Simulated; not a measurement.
**Zr2Ga: a trial structure relaxed**

Aim: relax Zr2Ga from this start, Hg2Rh type (P4/mmm, No. 123), and see where it ends.

Method: DFT PBE, scalar-relativistic, plane waves, PAW.

## 1. The structure to begin with

The structure is tetragonal, space group P4/mmm (No. 123). The conventional cell has a = 4.516 Å, b = 4.516 Å, c = 2.975 Å, α = 90.00°, β = 90.00°, γ = 90.00°. Zr (site symmetry mmm) has 4 Ga at 2.70 Å and 2 Zr at 2.98 Å as nearest neighbours. Ga (site symmetry 4/mmm) is surrounded by 8 Zr at 2.70 Å and 2 Ga at 2.98 Å.

As a file:

```cif
data_structure
_symmetry_space_group_name_H-M 'P 1'
_symmetry_Int_Tables_number 1
_cell_length_a 4.5164
_cell_length_b 4.5164
_cell_length_c 2.9752
_cell_angle_alpha 90.000
_cell_angle_beta 90.000
_cell_angle_gamma 90.000
_cell_volume 60.69
loop_
_atom_site_label
_atom_site_type_symbol
_atom_site_fract_x
_atom_site_fract_y
_atom_site_fract_z
_atom_site_occupancy
Zr1 Zr 0.00000 0.50000 0.50000 1
Zr2 Zr 0.50000 0.00000 0.50000 1
Ga1 Ga 0.00000 0.00000 0.00000 1
```

## 2. A first look at the start

Contents of input.yaml:

```yaml
crystal:
  lattice:
    - [4.5164309997, 0.0, 0.0]
    - [0.0, 4.5164309997, 0.0]
    - [0.0, 0.0, 2.9752274527]
  atoms:
    - { symbol: Zr, position: [0.0, 0.5, 0.5] }
    - { symbol: Zr, position: [0.5, 0.0, 0.5] }
    - { symbol: Ga, position: [0.0, 0.0, 0.0] }
basis:
  ecutwfc: 420
kpoints:
  mp_grid: { grid: [4, 4, 6] }
hamiltonian:
  xc: pbe
scf:
  occupations: { method: gaussian, width: 0.1 }
  lower_state_search: "off"
output:
  forces: true
  stress: true
  eigenvalues: true
```

Started as:

```
dft run input.yaml --threads 1 --pin off --max-ram 2560MiB --backend cpu --events-out ev --progress --plain --runs-dir out
```

What it wrote, cut to the lines that bear on the results:

```text
[...]
SCF converged after 6 iterations
Free energy (F): -12150.371069 eV
[...]
E sigma→0 (E₀):  -12150.367773 eV
Entropy (-TS):   -0.006593 eV (-2.198 meV/atom)
Fermi energy:    13.626502 eV
[...]
--- Forces (eV/Å), atoms counted from 1 ---
  atom   1  Zr     0.00000000     0.00000000     0.00000000
  atom   2  Zr    -0.00000000     0.00000000     0.00000000
  atom   3  Ga    -0.00000000     0.00000000     0.00000000
[...]
--- Stress (GPa, compression-positive) ---
       10.729603       0.000000       0.000000
        0.000000      10.729603       0.000000
        0.000000       0.000000      19.782046
  P = ⅓ Tr σ = 13.7471 GPa (137.471 kbar)
--- Band table (eV; the first three rows and the last of 24) ---
  k-point 0: bands = ["-34.9653", "-34.8614", "-13.2949", "-13.2949", "-12.7797", "-12.7797", "-12.5416", "-12.4463", "-1.0235", "-0.9258", "-0.8738", "-0.8738", "-0.8552", "4.5500", "10.6201", "12.1532", "12.1589", "12.6350", "13.7585", "13.7585", "16.5127", "16.5127", "17.5205"]
[...]
```

It took 3.5 s on 1 thread of Intel Xeon Platinum 8259CL at 2.50GHz (Skylake/Cascade Lake), shared host; peak memory 0.4 GiB.

From the probe: pressure 13.7 GPa, largest force 0.00 eV/Å, gap on this mesh none (metal). Stress or forces are large, so a loose relaxation on a coarse mesh comes first.

## 3. A loose first relaxation

Edit input.yaml of step 2 so:

```diff
@@ -22 +22,6 @@
   eigenvalues: true
+relax:
+  adjacent_minimum: "off"
+  f_tol: 0.04
+  max_steps: 70
+  cell: { stress_tol: 0.4 }
```

Started as:

```
dft run input.yaml --threads 1 --pin off --max-ram 2560MiB --backend cpu --events-out ev --progress --plain --runs-dir out
```

What it wrote:

```text
Warning: RAYON_NUM_THREADS=1 ignored (pool sized by the plan → 1); use --threads N
Engine: dft, x86_64-unknown-linux-gnu
Pseudopotentials: kind: paw
Pseudopotential: Zr, paw, valence charge 12, recommended cutoff 420 eV (normal), Zr.paw
Pseudopotential: Ga, paw, valence charge 13, recommended cutoff 420 eV (normal), Ga.paw
Functional definition: PBE
  parameter kappa = 0.804
  parameter beta = 0.06672455060314922
  exchange = pbe_x(kappa = kappa, mu = beta*pi^2/3)
  correlation = pbe_c(beta = beta)
Crystal: 3 atoms, lattice volume = 60.689 Å³
Basis set: ecut = 420 eV, 1185 PW (Γ), exchange–correlation on 64×64×40 points (8 copies of the dense FFT grid, shifted against one another)
Bands: 23, of which v1, the nominal top of the filled ones, is band 19 counted from 1 (18 counted from 0)
Symmetry: 16 space group operations
Space group: P4/mmm (ITA 123), of the structure as read, at distance tolerance 3.9e-5 Å
k-points: 24 of 96
Non-local potential: Zr, projectors of the file, l = 0: 3, l = 1: 2, l = 2: 2, l = 3: 2
Non-local potential: Ga, projectors of the file, l = 0: 2, l = 1: 2, l = 2: 3, l = 3: 1
PAW form: soft (Blöchl's): semilocal exchange-correlation on the pseudo side does not see the compensation charge
PAW one-centre angular grid: Zr, 590 points (default); XC on 64 Gauss nodes
PAW one-centre angular grid: Ga, 590 points (default); XC on 64 Gauss nodes
Initial density: superposition of atomic densities (neutral atoms: chi_scale 0, normalization atom), corrected by the library's trained network
Initial wavefunctions: pseudopotential atomic-orbital guess
Functional: x = pbe(κ = 0.804, μ = 0.2195149727645171), c = pbe(β = 0.06672455060314922)
SCF iter   1: F=—  HF=-12150.379430 eV  |F-HF|=—  |Δ(HF+E_count)|=         —  Δρ=5.24e-3  dr2=3.17e-2  ethr=1.77e-3  ⟨swp⟩=4.8  Hψ=2297  notcnv=0
preconditioner: auto → none  [insulator: Δε(μ)=0.131 eV  Ē_g=16.657 eV  σ=0.100 eV  W_gap=0.56  n_scr=10 (ndim 8)  ℏωp=27.4 eV  f_vac=0.000  D(μ)=1.23/eV (n_scr^D=4)  ε∞_Penn≈3.7]
SCF iter   2: F=—  HF=-12150.371239 eV  |F-HF|=—  |Δ(HF+E_count)|=   8.19e-3  Δρ=1.92e-3  dr2=1.68e-3  ethr=8.57e-5  ⟨swp⟩=2.0  Hψ=891  notcnv=0
SCF iter   3: F=—  HF=-12150.371037 eV  |F-HF|=—  |Δ(HF+E_count)|=   2.02e-4  Δρ=1.03e-3  dr2=3.38e-4  ethr=4.54e-6  ⟨swp⟩=2.0  Hψ=780  notcnv=0
SCF iter   4: F=—  HF=-12150.371061 eV  |F-HF|=—  |Δ(HF+E_count)|=   2.36e-5  Δρ=2.76e-4  dr2=2.59e-5  ethr=9.14e-7  ⟨swp⟩=2.0  Hψ=782  notcnv=0
SCF iter   5: F=—  HF=-12150.371069 eV  |F-HF|=—  |Δ(HF+E_count)|=   7.74e-6  Δρ=7.06e-5  dr2=1.17e-6  ethr=7.00e-8  ⟨swp⟩=2.0  Hψ=774  notcnv=0
SCF iter   6: F=-12150.371069 eV  HF=-12150.371069 eV  |F-HF|=3.43e-8  |Δ(HF+E_count)|=   7.08e-7  Δρ=1.22e-5  dr2=4.56e-8  ethr=2.70e-10  ⟨swp⟩=6.3  Hψ=2456  notcnv=0
SCF 1 converged in 6 iterations: F = -12150.371069 eV  dr2 = 4.56e-8
relax step   1: F+E_penalty+E_count = -12150.37106925 eV  Δ(F+E_penalty+E_count) = +0.000e0 eV  max|allowed force component| = 1.913e-29 eV/Å  Δτ_max = 0.0000 Å  P = +13.747 GPa  Ω = 60.689 Å³  (6 SCF iters, dr2 threshold 1.00e-7 eV, accepted)
Crystal: 3 atoms, lattice volume = 66.684 Å³
Basis set: ecut = 420 eV, 1267 PW (Γ), exchange–correlation on 64×64×40 points (8 copies of the dense FFT grid, shifted against one another)
Initial density: handed on by an earlier stage of this run
Initial wavefunctions: those handed on with the density
iter 1 solved again at ethr=1.06e-4 eV; its pass at ethr=3.10e-3 eV (dr2=3.92e-2 eV) is discarded
SCF iter   1: F=—  HF=-12150.720311 eV  |F-HF|=—  |Δ(HF+E_count)|=         —  Δρ=6.86e-3  dr2=4.07e-2  ethr=1.06e-4  ⟨swp⟩=1.8  Hψ=3247  notcnv=0
preconditioner: auto → Kerker (q_TF=auto, 2.473 Å⁻¹)  [metal: Δε(μ)=0.062 eV  Ē_g=9.945 eV  σ=0.100 eV  W_gap=0.33  n_scr=18 (ndim 8)  ℏωp=20.8 eV  f_vac=0.000  D(μ)=2.41/eV (n_scr^D=18)]
SCF iter   2: F=—  HF=-12150.710672 eV  |F-HF|=—  |Δ(HF+E_count)|=   9.64e-3  Δρ=3.36e-3  dr2=1.25e-2  ethr=1.06e-4  ⟨swp⟩=2.0  Hψ=697  notcnv=0
SCF iter   3: F=—  HF=-12150.706613 eV  |F-HF|=—  |Δ(HF+E_count)|=   4.06e-3  Δρ=1.80e-3  dr2=2.74e-3  ethr=3.36e-5  ⟨swp⟩=2.0  Hψ=745  notcnv=0
SCF iter   4: F=—  HF=-12150.705213 eV  |F-HF|=—  |Δ(HF+E_count)|=   1.40e-3  Δρ=6.16e-4  dr2=4.35e-4  ethr=7.39e-6  ⟨swp⟩=2.0  Hψ=793  notcnv=0
SCF iter   5: F=—  HF=-12150.705152 eV  |F-HF|=—  |Δ(HF+E_count)|=   6.10e-5  Δρ=1.14e-4  dr2=2.01e-5  ethr=1.18e-6  ⟨swp⟩=2.3  Hψ=728  notcnv=0
SCF iter   6: F=—  HF=-12150.705194 eV  |F-HF|=—  |Δ(HF+E_count)|=   4.21e-5  Δρ=4.21e-5  dr2=2.37e-6  ethr=5.45e-8  ⟨swp⟩=2.0  Hψ=805  notcnv=0
SCF iter   7: F=-12150.705194 eV  HF=-12150.705194 eV  |F-HF|=6.14e-8  |Δ(HF+E_count)|=   3.30e-7  Δρ=1.12e-5  dr2=9.72e-8  ethr=8.11e-10  ⟨swp⟩=3.6  Hψ=2501  notcnv=0
SCF 2 converged in 7 iterations: F = -12150.705194 eV  dr2 = 9.72e-8
relax step   2: F+E_penalty+E_count = -12150.70519359 eV  Δ(F+E_penalty+E_count) = -3.341e-1 eV  max|allowed force component| = 1.031e-28 eV/Å  Δτ_max = 0.0000 Å  P = +2.404 GPa  Ω = 66.684 Å³  energy of the carried Pulay correction = -1.187e-3 eV  (7 SCF iters, dr2 threshold 3.00e-7 eV, accepted)
Crystal: 3 atoms, lattice volume = 67.781 Å³
Basis set: ecut = 420 eV, 1347 PW (Γ), exchange–correlation on 64×64×40 points (8 copies of the dense FFT grid, shifted against one another)
iter 1 solved again at ethr=1.09e-4 eV; its pass at ethr=3.10e-3 eV (dr2=4.03e-2 eV) is discarded
SCF iter   1: F=—  HF=-12150.809711 eV  |F-HF|=—  |Δ(HF+E_count)|=         —  Δρ=6.42e-3  dr2=4.09e-2  ethr=1.09e-4  ⟨swp⟩=1.5  Hψ=3395  notcnv=0
preconditioner: auto → Kerker (q_TF=auto, 2.466 Å⁻¹)  [metal: Δε(μ)=0.088 eV  Ē_g=9.719 eV  σ=0.100 eV  W_gap=0.43  n_scr=18 (ndim 8)  ℏωp=20.7 eV  f_vac=0.000  D(μ)=1.46/eV (n_scr^D=10)]
SCF iter   2: F=—  HF=-12150.802147 eV  |F-HF|=—  |Δ(HF+E_count)|=   7.56e-3  Δρ=3.93e-3  dr2=1.67e-2  ethr=1.09e-4  ⟨swp⟩=1.0  Hψ=552  notcnv=0
SCF iter   3: F=—  HF=-12150.797097 eV  |F-HF|=—  |Δ(HF+E_count)|=   5.05e-3  Δρ=9.01e-4  dr2=4.80e-4  ethr=4.52e-5  ⟨swp⟩=2.0  Hψ=810  notcnv=0
SCF iter   4: F=—  HF=-12150.796732 eV  |F-HF|=—  |Δ(HF+E_count)|=   3.65e-4  Δρ=4.95e-4  dr2=1.67e-4  ethr=1.30e-6  ⟨swp⟩=2.4  Hψ=990  notcnv=0
SCF iter   5: F=—  HF=-12150.796618 eV  |F-HF|=—  |Δ(HF+E_count)|=   1.14e-4  Δρ=1.08e-4  dr2=1.11e-5  ethr=4.52e-7  ⟨swp⟩=2.1  Hψ=679  notcnv=0
SCF iter   6: F=—  HF=-12150.796617 eV  |F-HF|=—  |Δ(HF+E_count)|=   1.22e-6  Δρ=2.88e-5  dr2=7.71e-7  ethr=2.99e-8  ⟨swp⟩=2.0  Hψ=825  notcnv=0
SCF iter   7: F=-12150.796617 eV  HF=-12150.796617 eV  |F-HF|=2.42e-10  |Δ(HF+E_count)|=   7.50e-9  Δρ=6.01e-6  dr2=2.91e-8  ethr=8.11e-10  ⟨swp⟩=6.5  Hψ=2495  notcnv=0
SCF 3 converged in 7 iterations: F = -12150.796617 eV  dr2 = 2.91e-8
relax step   3: F+E_penalty+E_count = -12150.79661721 eV  Δ(F+E_penalty+E_count) = -9.142e-2 eV  max|allowed force component| = 9.277e-30 eV/Å  Δτ_max = 0.0000 Å  P = +0.518 GPa  Ω = 67.781 Å³  energy of the carried Pulay correction = -1.440e-3 eV  (7 SCF iters, dr2 threshold 3.00e-7 eV, accepted)
Crystal: 3 atoms, lattice volume = 67.855 Å³
Basis set: ecut = 420 eV, 1331 PW (Γ), exchange–correlation on 64×64×40 points (8 copies of the dense FFT grid, shifted against one another)
iter 1 solved again at ethr=5.40e-5 eV; its pass at ethr=3.10e-3 eV (dr2=2.00e-2 eV) is discarded
SCF iter   1: F=—  HF=-12150.819962 eV  |F-HF|=—  |Δ(HF+E_count)|=         —  Δρ=4.54e-3  dr2=2.02e-2  ethr=5.40e-5  ⟨swp⟩=1.6  Hψ=3473  notcnv=0
preconditioner: auto → Kerker (q_TF=auto, 2.466 Å⁻¹)  [metal: Δε(μ)=0.078 eV  Ē_g=9.703 eV  σ=0.100 eV  W_gap=0.39  n_scr=18 (ndim 8)  ℏωp=20.7 eV  f_vac=0.000  D(μ)=2.24/eV (n_scr^D=18)]
SCF iter   2: F=—  HF=-12150.816601 eV  |F-HF|=—  |Δ(HF+E_count)|=   3.36e-3  Δρ=2.79e-3  dr2=8.72e-3  ethr=5.40e-5  ⟨swp⟩=1.0  Hψ=552  notcnv=0
SCF iter   3: F=—  HF=-12150.813911 eV  |F-HF|=—  |Δ(HF+E_count)|=   2.69e-3  Δρ=4.07e-4  dr2=1.21e-4  ethr=2.36e-5  ⟨swp⟩=2.0  Hψ=711  notcnv=0
SCF iter   4: F=—  HF=-12150.813633 eV  |F-HF|=—  |Δ(HF+E_count)|=   2.78e-4  Δρ=1.04e-4  dr2=9.67e-6  ethr=3.26e-7  ⟨swp⟩=2.0  Hψ=933  notcnv=0
SCF iter   5: F=—  HF=-12150.813635 eV  |F-HF|=—  |Δ(HF+E_count)|=   1.84e-6  Δρ=8.38e-5  dr2=3.46e-6  ethr=2.61e-8  ⟨swp⟩=2.8  Hψ=884  notcnv=0
SCF iter   6: F=—  HF=-12150.813631 eV  |F-HF|=—  |Δ(HF+E_count)|=   3.51e-6  Δρ=2.59e-5  dr2=4.59e-7  ethr=9.34e-9  ⟨swp⟩=3.0  Hψ=876  notcnv=0
SCF iter   7: F=-12150.813631 eV  HF=-12150.813631 eV  |F-HF|=3.02e-9  |Δ(HF+E_count)|=   3.13e-8  Δρ=5.94e-6  dr2=2.95e-8  ethr=8.11e-10  ⟨swp⟩=5.7  Hψ=2451  notcnv=0
SCF 4 converged in 7 iterations: F = -12150.813631 eV  dr2 = 2.95e-8
relax step   4: F+E_penalty+E_count = -12150.81363114 eV  Δ(F+E_penalty+E_count) = -1.701e-2 eV  max|allowed force component| = 1.111e-29 eV/Å  Δτ_max = 0.0000 Å  P = +0.369 GPa  Ω = 67.855 Å³  energy of the carried Pulay correction = -1.502e-3 eV  (7 SCF iters, dr2 threshold 3.00e-7 eV, accepted)
Crystal: 3 atoms, lattice volume = 68.109 Å³
Basis set: ecut = 420 eV, 1339 PW (Γ), exchange–correlation on 64×64×40 points (8 copies of the dense FFT grid, shifted against one another)
iter 1 solved again at ethr=2.03e-6 eV; its pass at ethr=3.10e-3 eV (dr2=7.53e-4 eV) is discarded
SCF iter   1: F=—  HF=-12150.815477 eV  |F-HF|=—  |Δ(HF+E_count)|=         —  Δρ=8.86e-4  dr2=7.76e-4  ethr=2.03e-6  ⟨swp⟩=2.0  Hψ=3173  notcnv=0
preconditioner: auto → Kerker (q_TF=auto, 2.464 Å⁻¹)  [metal: Δε(μ)=0.100 eV  Ē_g=9.679 eV  σ=0.100 eV  W_gap=0.44  n_scr=18 (ndim 8)  ℏωp=20.6 eV  f_vac=0.000  D(μ)=1.78/eV (n_scr^D=10)]
SCF iter   2: F=—  HF=-12150.815353 eV  |F-HF|=—  |Δ(HF+E_count)|=   1.24e-4  Δρ=5.32e-4  dr2=3.44e-4  ethr=2.03e-6  ⟨swp⟩=1.0  Hψ=552  notcnv=0
SCF iter   3: F=—  HF=-12150.815263 eV  |F-HF|=—  |Δ(HF+E_count)|=   9.00e-5  Δρ=1.31e-4  dr2=1.11e-5  ethr=9.30e-7  ⟨swp⟩=2.1  Hψ=796  notcnv=0
SCF iter   4: F=—  HF=-12150.815007 eV  |F-HF|=—  |Δ(HF+E_count)|=   2.56e-4  Δρ=8.17e-5  dr2=4.58e-6  ethr=2.99e-8  ⟨swp⟩=3.1  Hψ=1001  notcnv=0
SCF iter   5: F=—  HF=-12150.815006 eV  |F-HF|=—  |Δ(HF+E_count)|=   7.85e-7  Δρ=1.84e-5  dr2=3.37e-7  ethr=1.24e-8  ⟨swp⟩=2.2  Hψ=700  notcnv=0
SCF iter   6: F=-12150.815006 eV  HF=-12150.815006 eV  |F-HF|=1.72e-9  |Δ(HF+E_count)|=   5.77e-8  Δρ=7.63e-6  dr2=5.22e-8  ethr=8.11e-10  ⟨swp⟩=5.0  Hψ=2185  notcnv=0
SCF 5 converged in 6 iterations: F = -12150.815006 eV  dr2 = 5.22e-8
relax step   5: F+E_penalty+E_count = -12150.81500589 eV  Δ(F+E_penalty+E_count) = -1.375e-3 eV  max|allowed force component| = 1.435e-28 eV/Å  Δτ_max = 0.0000 Å  P = +0.027 GPa  Ω = 68.109 Å³  energy of the carried Pulay correction = -1.541e-3 eV  (6 SCF iters, dr2 threshold 3.00e-7 eV, accepted)
Basis set: ecut = 420 eV, 1339 PW (Γ), exchange–correlation on 64×64×48 points (8 copies of the dense FFT grid, shifted against one another)
Initial wavefunctions: pseudopotential atomic-orbital guess (no wavefunctions were taken with the density)
iter 1 solved again at ethr=1.20e-7 eV; its pass at ethr=3.10e-3 eV (dr2=4.45e-5 eV) is discarded
SCF iter   1: F=—  HF=-12150.816798 eV  |F-HF|=—  |Δ(HF+E_count)|=         —  Δρ=1.25e-3  dr2=2.88e-5  ethr=1.20e-7  ⟨swp⟩=3.2  Hψ=3664  notcnv=0
preconditioner: auto → Kerker (q_TF=auto, 2.464 Å⁻¹)  [metal: Δε(μ)=0.098 eV  Ē_g=9.680 eV  σ=0.100 eV  W_gap=0.44  n_scr=18 (ndim 8)  ℏωp=20.6 eV  f_vac=0.000  D(μ)=1.81/eV (n_scr^D=10)]
SCF iter   2: F=—  HF=-12150.818683 eV  |F-HF|=—  |Δ(HF+E_count)|=   1.89e-3  Δρ=6.40e-4  dr2=9.00e-6  ethr=7.79e-8  ⟨swp⟩=2.0  Hψ=732  notcnv=0
SCF iter   3: F=—  HF=-12150.819309 eV  |F-HF|=—  |Δ(HF+E_count)|=   6.26e-4  Δρ=1.45e-4  dr2=5.82e-7  ethr=2.43e-8  ⟨swp⟩=2.0  Hψ=708  notcnv=0
SCF iter   4: F=—  HF=-12150.819343 eV  |F-HF|=—  |Δ(HF+E_count)|=   3.42e-5  Δρ=9.28e-6  dr2=3.30e-8  ethr=1.57e-9  ⟨swp⟩=2.0  Hψ=782  notcnv=0
SCF iter   5: F=—  HF=-12150.819343 eV  |F-HF|=—  |Δ(HF+E_count)|=   5.18e-8  Δρ=2.42e-6  dr2=4.26e-9  ethr=8.92e-11  ⟨swp⟩=2.0  Hψ=722  notcnv=0
SCF iter   6: F=-12150.819343 eV  HF=-12150.819343 eV  |F-HF|=1.96e-10  |Δ(HF+E_count)|=  5.82e-11  Δρ=1.04e-6  dr2=7.48e-10  ethr=5.19e-12  ⟨swp⟩=4.0  Hψ=1740  notcnv=0
SCF 6 converged in 6 iterations: F = -12150.819343 eV  dr2 = 7.48e-10
relax step   6: F+E_penalty+E_count = -12150.81934301 eV  Δ(F+E_penalty+E_count) = -4.337e-3 eV  max|allowed force component| = 1.619e-28 eV/Å  Δτ_max = 0.0000 Å  P = +0.118 GPa  Ω = 68.109 Å³  stress off target by 1.63e-1 GPa  SCF on the basis re-selected at this cell (its energy is not comparable with the rows above)  (6 SCF iters)
basis re-selected at this cell: Δ(F+E_penalty+E_count) = -4.337e-3 eV, ΔP = +0.091 GPa vs the last step (what re-selecting the basis moved, of the pressure what is left beyond the Pulay correction that the steps carried, after the strain that the cell walked since its last selection, with what the two solves' SCF thresholds leave and, on support functions, any second-order correction that the steps lacked; it is no measure of the basis error at this ecutwfc). The dense FFT grid was sized anew with the basis: this SCF ran on 32×32×24 points, the steps before it on 32×32×20, so part of this shift can come from that change (see relax.cell in the input reference). This SCF's stress stands 1.63e-1 GPa from its target on what of the cell is left free (relax.cell.stress_tol is 4.00e-1 GPa) and its largest allowed force component is 1.62e-28 eV/Å (relax.f_tol is 4.00e-2 eV/Å): within both
SCF converged after 6 iterations
Free energy (F): -12150.819343 eV
Harris-Foulkes:  -12150.819343 eV  (|F-HF|=1.96e-10)
Internal energy: -12150.810284 eV  (E = F + TS)
E sigma→0 (E₀):  -12150.814813 eV
Entropy (-TS):   -0.009059 eV (-3.020 meV/atom)
Fermi energy:    11.823398 eV
--- Per-component energies (eV) ---
  E_band       = -248.241879
  E_kinetic    = 781.456587
  E_local      = -3465.498427  (includes V_loc(G=0)·N_el)
  E_nonlocal   = 582.156217
  E_hartree    = 1429.199295
  E_xc         = -392.996856
  E_vxc        = -440.542712  (∫ρ·V_xc dr)
  E_paw        = -7892.474304  (= ΣΔE_a)
  E_vpaw       = -564.212211  (= ΣTr[D̂ρ^β])
  E_aug_tail   = -0.000067  (compensation charges beyond the density's cutoff)
  E_ewald      = -3192.652728
  E_smearing   = -0.009059  (= −TS)
  E_closure    = -0.000000  (closes the sum)
  Σ components = -12150.819343   (vs F -12150.819343, Δ=0.00e0)
--- Forces (eV/Å), atoms counted from 1 ---
  atom   1  Zr    -0.00000000     0.00000000     0.00000000
  atom   2  Zr    -0.00000000     0.00000000     0.00000000
  atom   3  Ga     0.00000000     0.00000000     0.00000000
  max |Σ_I F_I| component: 4.46e-28 eV/Å
--- Stress (GPa, compression-positive) ---
        0.162942       0.000000       0.000000
        0.000000       0.162942      -0.000000
        0.000000      -0.000000       0.028423
  P = ⅓ Tr σ = 0.1181 GPa (1.181 kbar)
--- Band table (eV; the first three rows and the last of 24) ---
  k-point 0: bands = ["-36.9913", "-36.8865", "-15.2341", "-15.2341", "-14.9091", "-14.7984", "-14.7397", "-14.7397", "-2.4499", "-2.4207", "-2.4207", "-2.4192", "-2.3607", "3.5381", "9.2025", "10.6104", "10.6128", "11.5076", "12.3551", "12.3551", "13.5388", "13.5388", "15.5552"]
  k-point 1: bands = ["-36.9848", "-36.8805", "-15.2244", "-15.2244", "-14.9984", "-14.8763", "-14.7332", "-14.7332", "-2.4176", "-2.4164", "-2.4164", "-2.4085", "-2.3577", "3.9693", "9.4502", "10.5118", "10.7183", "11.0062", "11.0062", "12.2796", "14.8003", "14.8003", "14.9384"]
  k-point 2: bands = ["-36.9716", "-36.8683", "-15.2049", "-15.2049", "-15.1727", "-15.0288", "-14.7201", "-14.7201", "-2.4074", "-2.4074", "-2.3885", "-2.3533", "-2.3517", "5.1751", "9.0988", "9.7925", "9.7925", "10.1365", "10.9469", "14.0041", "14.0041", "14.4191", "14.7360"]
  k-point 23: bands = ["-36.9130", "-36.9130", "-15.2949", "-15.2399", "-15.1720", "-15.1720", "-14.6618", "-14.6598", "-2.4589", "-2.4589", "-2.4151", "-2.3596", "-2.3198", "5.4215", "9.9612", "10.7102", "11.0762", "11.0762", "12.0807", "12.0807", "14.0133", "14.0445", "14.0445"]
--- Relaxed structure (5 steps of the walk, 5 accepted, 1 SCFs on fresh bases) ---
  F+E_penalty+E_count = -12150.81934301 eV   max|allowed force component| = 1.619e-28 eV/Å   (the final SCF, on the basis selected at the relaxed cell)
  cell:  # Å, volume = 68.1087 Å³
    - [4.492513368310239, 4.426857581310533e-34, 0.0]
    - [4.426857581310533e-34, 4.492513368310239, 0.0]
    - [0.0, 0.0, 3.37461157063661]
  atoms:
    - { symbol: Zr, position: [-3.1260238044628672e-34, 0.5, 0.5000000000000001] }
    - { symbol: Zr, position: [0.5, 1.7090410781770342e-34, 0.5000000000000001] }
    - { symbol: Ga, position: [-1.4236456544658597e-34, -1.7090410781770344e-34, 0.0] }
```

Wall time 22 s (1 thread of Intel Xeon Platinum 8259CL at 2.50GHz (Skylake/Cascade Lake), shared host); peak memory 0.42 GiB.

Step by step:

```
step  E - E(step 1) (eV/cell)  largest force component (eV/Å)  pressure (GPa)  volume (Å³)
   1                   0.0000                          0.0000           13.75        60.69
   2                  -0.3341                          0.0000            2.40        66.68
   3                  -0.4255                          0.0000            0.52        67.78
   4                  -0.4426                          0.0000            0.37        67.85
   5                  -0.4439                          0.0000            0.03        68.11
   6                  -0.4483                          0.0000            0.12        68.11
```

Step 1 is the start. Step 6 repeats the geometry before it on a plane-wave basis chosen anew for that cell, so its energy need not be comparable with the rows above.

|  | before | after | change |
| --- | --- | --- | --- |
| a (Å) | 4.516 | 4.493 | -0.5 % |
| b (Å) | 4.516 | 4.493 | -0.5 % |
| c (Å) | 2.975 | 3.375 | +13.4 % |
| volume (Å³/atom) | 20.23 | 22.70 | +12.2 % |
| shortest distance (Å) | 2.704 | 2.809 | +3.9 % |
| space group (0.01 Å) | P4/mmm | P4/mmm | same |

Forces and stress were held to the start's 16 operations: a distortion of lower symmetry was not tested.

[end of part 1 of 2]
